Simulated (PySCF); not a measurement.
# NaAt: changing the method

Aim: see what other levels and later steps give for NaAt.

The runs use PySCF 2.14.0; method and basis as typed in the scripts.

5 further runs of the same task are left out: 1 for a known fault of the program, 4 that didn't finish.

## (1) The starting structure

NaAt: 2 atoms, charge 0, spin multiplicity 1.

Bond lengths: Na1–At2 2.790 Å.

## (2) The run that the others are compared with

input.py reads:

```python
from pyscf import gto, scf, mp

mol = gto.M(
    atom='Na 0 0 0; At 0 0 2.79',
    basis='def2-tzvp',
    ecp={'At': 'def2-tzvp'},
    charge=0,
    spin=0,
    verbose=3,
)
mf = scf.RHF(mol)
mf.kernel()
mp.MP2(mf, frozen=5).kernel()
mf.dip_moment()
print('orbital energies (hartree):', mf.mo_energy[..., max(0, mol.nelec[1]-3):mol.nelec[0]+3].round(4))
```

Command:

```
OMP_NUM_THREADS=1 python input.py
```

Output:

```text
converged SCF energy = -423.291234176451
E(RMP2) = -423.982784856107  E_corr = -0.691550679655876
E(SCS-RMP2) = -423.909580531301  E_corr = -0.618346354850121
Dipole moment(X, Y, Z, Debye): -0.00000,  0.00000, -9.42913
orbital energies (hartree): [-0.3096 -0.2888 -0.2888 -0.0192  0.0413  0.0413]
```

Wall time 1.7 s (1 thread of Arm Neoverse V2, shared host); peak memory 0.18 GiB.

In short: E(SCF) = -423.291234 Eh, E(MP2) − E(SCF) = -0.69155 Eh, μ = 9.43 D (of the SCF density).

The bond length is a typed value, not an optimised one.

## (3) Gradient

Edit 1 changes step after the SCF: mp2 → gradient.

Changes to input.py since step 2:

```diff
@@ -1,2 +1,2 @@
-from pyscf import gto, scf, mp
+from pyscf import gto, scf
 
@@ -12,3 +12,3 @@
 mf.kernel()
-mp.MP2(mf, frozen=5).kernel()
+mf.nuc_grad_method().kernel()
 mf.dip_moment()
```

Command:

```
OMP_NUM_THREADS=1 python input.py
```

Output:

```text
converged SCF energy = -423.291234176451
--------------- RHF gradients ---------------
         x                y                z
0 Na     0.0000000000     0.0000000000     0.0037698352
1 At    -0.0000000000    -0.0000000000    -0.0037698352
----------------------------------------------
Dipole moment(X, Y, Z, Debye): -0.00000,  0.00000, -9.42913
orbital energies (hartree): [-0.3096 -0.2888 -0.2888 -0.0192  0.0413  0.0413]
```

It took 5.2 s on 1 thread of Arm Neoverse V2, shared host.

Result: E(SCF) = -423.291234 Eh (no change), μ = 9.43 D, gradient on the second atom -0.0038 Eh/bohr.

## (4) SCF alone

Edit 2 changes step after the SCF: mp2 → none.

Changes to input.py since step 2:

```diff
@@ -1,2 +1,2 @@
-from pyscf import gto, scf, mp
+from pyscf import gto, scf
 
@@ -12,3 +12,2 @@
 mf.kernel()
-mp.MP2(mf, frozen=5).kernel()
 mf.dip_moment()
```

Command:

```
OMP_NUM_THREADS=1 python input.py
```

Output:

```text
converged SCF energy = -423.291234176451
Dipole moment(X, Y, Z, Debye): -0.00000,  0.00000, -9.42913
orbital energies (hartree): [-0.3096 -0.2888 -0.2888 -0.0192  0.0413  0.0413]
```

Wall time 1.5 s (1 thread of Arm Neoverse V2, shared host).

Outcome: E(SCF) = -423.291234 Eh (no change), μ = 9.43 D.

## (5) Stability test

Edit 3 changes step after the SCF: mp2 → stability.

Changes to input.py since step 2:

```diff
@@ -1,2 +1,2 @@
-from pyscf import gto, scf, mp
+from pyscf import gto, scf
 
@@ -12,3 +12,3 @@
 mf.kernel()
-mp.MP2(mf, frozen=5).kernel()
+mf.stability(internal=True, external=True)
 mf.dip_moment()
```

Command:

```
OMP_NUM_THREADS=1 python input.py
```

Output:

```text
converged SCF energy = -423.291234176451
<class 'pyscf.scf.hf.RHF'> wavefunction is stable in the internal stability analysis
<class 'pyscf.scf.hf.RHF'> wavefunction is stable in the real -> complex stability analysis
<class 'pyscf.scf.hf.RHF'> wavefunction is stable in the RHF/RKS -> UHF/UKS stability analysis
Dipole moment(X, Y, Z, Debye): -0.00000,  0.00000, -9.42913
orbital energies (hartree): [-0.3096 -0.2888 -0.2888 -0.0192  0.0413  0.0413]
```

Wall time 3.8 s (1 thread of Arm Neoverse V2, shared host).

Outcome: E(SCF) = -423.291234 Eh (no change), μ = 9.43 D, internal stable; real -> complex stable; RHF/RKS -> UHF/UKS stable.

## (6) MP2

Edit 4 changes frozen orbitals: 5 → none.

Changes to input.py since step 2:

```diff
@@ -12,3 +12,3 @@
 mf.kernel()
-mp.MP2(mf, frozen=5).kernel()
+mp.MP2(mf).kernel()
 mf.dip_moment()
```

Command:

```
OMP_NUM_THREADS=1 python input.py
```

Output:

```text
converged SCF energy = -423.291234176451
E(RMP2) = -424.08368985784  E_corr = -0.792455681388556
E(SCS-RMP2) = -424.002796221237  E_corr = -0.711562044785599
Dipole moment(X, Y, Z, Debye): -0.00000,  0.00000, -9.42913
orbital energies (hartree): [-0.3096 -0.2888 -0.2888 -0.0192  0.0413  0.0413]
```

It took 1.8 s on 1 thread of Arm Neoverse V2, shared host.

Result: E(SCF) = -423.291234 Eh (no change), E(MP2) − E(SCF) = -0.79246 Eh, μ = 9.43 D (of the SCF density).

## (7) Frozen orbitals 6

Edit 5 changes frozen orbitals: 5 → 6.

Changes to input.py since step 2:

```diff
@@ -12,3 +12,3 @@
 mf.kernel()
-mp.MP2(mf, frozen=5).kernel()
+mp.MP2(mf, frozen=6).kernel()
 mf.dip_moment()
```

Command:

```
OMP_NUM_THREADS=1 python input.py
```

Output:

```text
converged SCF energy = -423.291234176451
E(RMP2) = -423.947545631602  E_corr = -0.656311455151125
E(SCS-RMP2) = -423.873555300523  E_corr = -0.582321124071766
Dipole moment(X, Y, Z, Debye): -0.00000,  0.00000, -9.42913
orbital energies (hartree): [-0.3096 -0.2888 -0.2888 -0.0192  0.0413  0.0413]
```

Run time: 1.8 s. Hardware: 1 thread of Arm Neoverse V2, shared host.

Result: E(SCF) = -423.291234 Eh (no change), E(MP2) − E(SCF) = -0.65631 Eh, μ = 9.43 D (of the SCF density).

## (8) Pw91 (RKS)

Edit 6 changes functional: none (Hartree–Fock) → pw91; SCF type: RHF → RKS; step after the SCF: mp2 → analyze.

Changes to input.py since step 2:

```diff
@@ -1,2 +1,2 @@
-from pyscf import gto, scf, mp
+from pyscf import gto, dft
 
@@ -10,5 +10,5 @@
 )
-mf = scf.RHF(mol)
+mf = dft.RKS(mol, xc='pw91')
 mf.kernel()
-mp.MP2(mf, frozen=5).kernel()
+mf.mulliken_pop()
 mf.dip_moment()
```

Command:

```
OMP_NUM_THREADS=1 python input.py
```

Output:

```text
converged SCF energy = -424.949634442171
 ** Mulliken pop  **
pop of  0 Na 1s           2.00033
pop of  0 Na 2s           0.65650
pop of  0 Na 3s           1.33521
pop of  0 Na 4s           0.28824
pop of  0 Na 5s          -0.03207
pop of  0 Na 2px          1.68610
pop of  0 Na 2py          1.68610
pop of  0 Na 2pz          1.68995
pop of  0 Na 3px          0.30396
pop of  0 Na 3py          0.30396
pop of  0 Na 3pz          0.30144
pop of  0 Na 4px          0.02074
pop of  0 Na 4py          0.02074
pop of  0 Na 4pz          0.00008
pop of  0 Na 5px          0.03889
pop of  0 Na 5py          0.03889
pop of  0 Na 5pz          0.05504
pop of  0 Na 3dxy         0.00000
pop of  0 Na 3dyz         0.00002
pop of  0 Na 3dz^2        0.00005
pop of  0 Na 3dxz         0.00002
pop of  0 Na 3dx2-y2      0.00000
pop of  0 Na 4dxy         0.00000
pop of  0 Na 4dyz         0.00115
pop of  0 Na 4dz^2        0.00293
pop of  0 Na 4dxz         0.00115
pop of  0 Na 4dx2-y2      0.00000
pop of  0 Na 5dxy         0.00000
pop of  0 Na 5dyz         0.02051
pop of  0 Na 5dz^2        0.01056
pop of  0 Na 5dxz         0.02051
pop of  0 Na 5dx2-y2      0.00000
pop of  1 At 5s           0.06179
pop of  1 At 6s          -0.68335
pop of  1 At 7s           2.00277
pop of  1 At 8s           0.67475
pop of  1 At 9s           1.22324
pop of  1 At 10s          0.71025
pop of  1 At 5px         -0.37274
pop of  1 At 5py         -0.37274
pop of  1 At 5pz         -0.36930
pop of  1 At 6px          2.35130
pop of  1 At 6py          2.35130
pop of  1 At 6pz          2.34530
pop of  1 At 7px          0.45058
pop of  1 At 7py          0.45058
pop of  1 At 7pz          0.40914
pop of  1 At 8px          0.96050
pop of  1 At 8py          0.96050
pop of  1 At 8pz          0.89543
pop of  1 At 9px          0.53713
pop of  1 At 9py          0.53713
pop of  1 At 9pz          0.41646
pop of  1 At 5dxy         1.80580
pop of  1 At 5dyz         1.80445
pop of  1 At 5dz^2        1.80350
pop of  1 At 5dxz         1.80445
pop of  1 At 5dx2-y2      1.80581
pop of  1 At 6dxy         0.18703
pop of  1 At 6dyz         0.18810
pop of  1 At 6dz^2        0.18903
pop of  1 At 6dxz         0.18810
pop of  1 At 6dx2-y2      0.18702
pop of  1 At 7dxy         0.00716
pop of  1 At 7dyz         0.00903
pop of  1 At 7dz^2        0.01205
pop of  1 At 7dxz         0.00903
pop of  1 At 7dx2-y2      0.00716
pop of  1 At 5f-3         0.00000
pop of  1 At 5f-2         0.00000
pop of  1 At 5f-1         0.00027
pop of  1 At 5f+0         0.00065
pop of  1 At 5f+1         0.00027
pop of  1 At 5f+2         0.00000
pop of  1 At 5f+3         0.00000
pop of  1 At 6f-3         0.00000
pop of  1 At 6f-2         0.00000
pop of  1 At 6f-1         0.00001
pop of  1 At 6f+0         0.00002
pop of  1 At 6f+1         0.00001
pop of  1 At 6f+2         0.00000
pop of  1 At 6f+3         0.00000
 ** Mulliken atomic charges  **
charge of    0Na =      0.54902
charge of    1At =     -0.54902
Dipole moment(X, Y, Z, Debye): -0.00000,  0.00000, -8.23880
orbital energies (hartree): [-0.1999 -0.1763 -0.1763 -0.0933 -0.0179 -0.0179]
```

It took 3.5 s on 1 thread of Arm Neoverse V2, shared host.

Result: E(SCF) = -424.949634 Eh, μ = 8.24 D.

## (9) All runs together

| run | E(SCF) (hartree) | from base (eV) | SCF dipole (D) | after the SCF |
| --- | --- | --- | --- | --- |
| base | -423.291234 | 0 | 9.43 | MP2 correlation -18.818 eV, core frozen |
| gradient | -423.291234 | 0.0000 | 9.43 | n/a |
| SCF alone | -423.291234 | 0.0000 | 9.43 | n/a |
| stability test | -423.291234 | 0.0000 | 9.43 | stable |
| MP2 | -423.291234 | 0.0000 | 9.43 | MP2 correlation -21.564 eV |
| frozen orbitals 6 | -423.291234 | 0.0000 | 9.43 | MP2 correlation -17.859 eV, core frozen |
| pw91 (RKS) | -424.949634 | not comparable | 8.24 | n/a |

Wall time on 1 thread of Arm Neoverse V2, shared host, start-up included: base 1.7 s; gradient 5.2 s; SCF alone 1.5 s; stability test 3.8 s; MP2 1.8 s; frozen orbitals 6 1.8 s; pw91 (RKS) 3.5 s.

Total energies of different functionals can't be compared with each other; differences within one functional can. The dearest run is “gradient”, at 5.2 s against 1.7 s.
